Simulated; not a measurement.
BrH₃SSi₂, SMILES Br[SiH]1[SiH2]S1: an atomisation energy, run with an electronic-structure code, Python API.

The script, `tae_brh3ssi2.py`:
```python
"""Energy to split BrH3SSi2 into its atoms."""

from collections import Counter

import dft as az
from ase import Atoms


def energy(molecule, charge=0, unpaired=0):
    calc = (
        molecule.calculation()
        .basis(gaussian="cc-pVDZ")
        .functional("CAM-B3LYP")
    )
    if charge:
        calc = calc.charge(charge)
    if unpaired:
        calc = calc.spin("collinear", total=unpaired)
    return calc.run(threads=1, backend="cpu").report["free_energy_ev"]

atoms = Atoms(["Br", "Si", "Si", "S", "H", "H", "H"], positions=[
    (-2.5895, 0.9011, -0.1499),
    (-0.6078, 0.4416, -0.7887),
    (0.8202, -0.1363, 0.7751),
    (-0.1201, -1.6042, -0.3698),
    (-0.2099, 0.763, -2.2028),
    (0.4362, -0.2271, 2.2117),
    (2.3322, -0.206, 0.4786),
])
brh3ssi2 = az.Crystal.molecule_from_ase(atoms)

# Hund ground states
unpaired = {"Br": 1, "Si": 2, "S": 2, "H": 1}
counts = Counter(site.symbol for site in brh3ssi2.cartesian_sites)
atom_energy = {s: energy(az.Crystal.molecule().atom(s, (0, 0, 0)), 0, unpaired[s]) for s in counts}
whole = energy(brh3ssi2, 0, 0)
for s, e in atom_energy.items():
    print(f"{s:2s} x{counts[s]}  {e:14.5f} eV")
print(f"BrH3SSi2: {whole:.5f} eV")
split = sum(counts[s] * e for s, e in atom_energy.items()) - whole
print(f"atomisation energy (no zero-point term): {23.060548 * split:.1f} kcal/mol, {split / sum(counts.values()):.3f} eV an atom")
```

What does it cost to take this molecule apart into atoms?

454.3 kcal/mol from the electronic energies, without the zero-point term.

The output:

```console
$ python tae_brh3ssi2.py
Br x1    -70047.83790 eV
Si x2     -7874.24907 eV
S  x1    -10833.37542 eV
H  x3       -13.54839 eV
BrH3SSi2: -96690.05743 eV
atomisation energy (no zero-point term): 454.3 kcal/mol, 2.814 eV an atom
```

Reading the output:
- Total energies depend on the basis set; only differences at equal settings carry meaning.
- The geometry is a force-field or estimated start, not a minimum of this method, and the basis set is short of its limit. All parts are taken at fixed geometry, without zero-point energy.
- For Al to Cl the sets with a tight d function, cc-pV(X+d)Z, are usual.
- The spin-orbit lowering of heavy atoms is left out.
- It ran for 12 s on 1 thread of Intel(R) Xeon(R) Platinum 8259CL CPU @ 2.50GHz (Skylake/Cascade Lake), with other jobs on the host, peak memory 0.35 GiB.
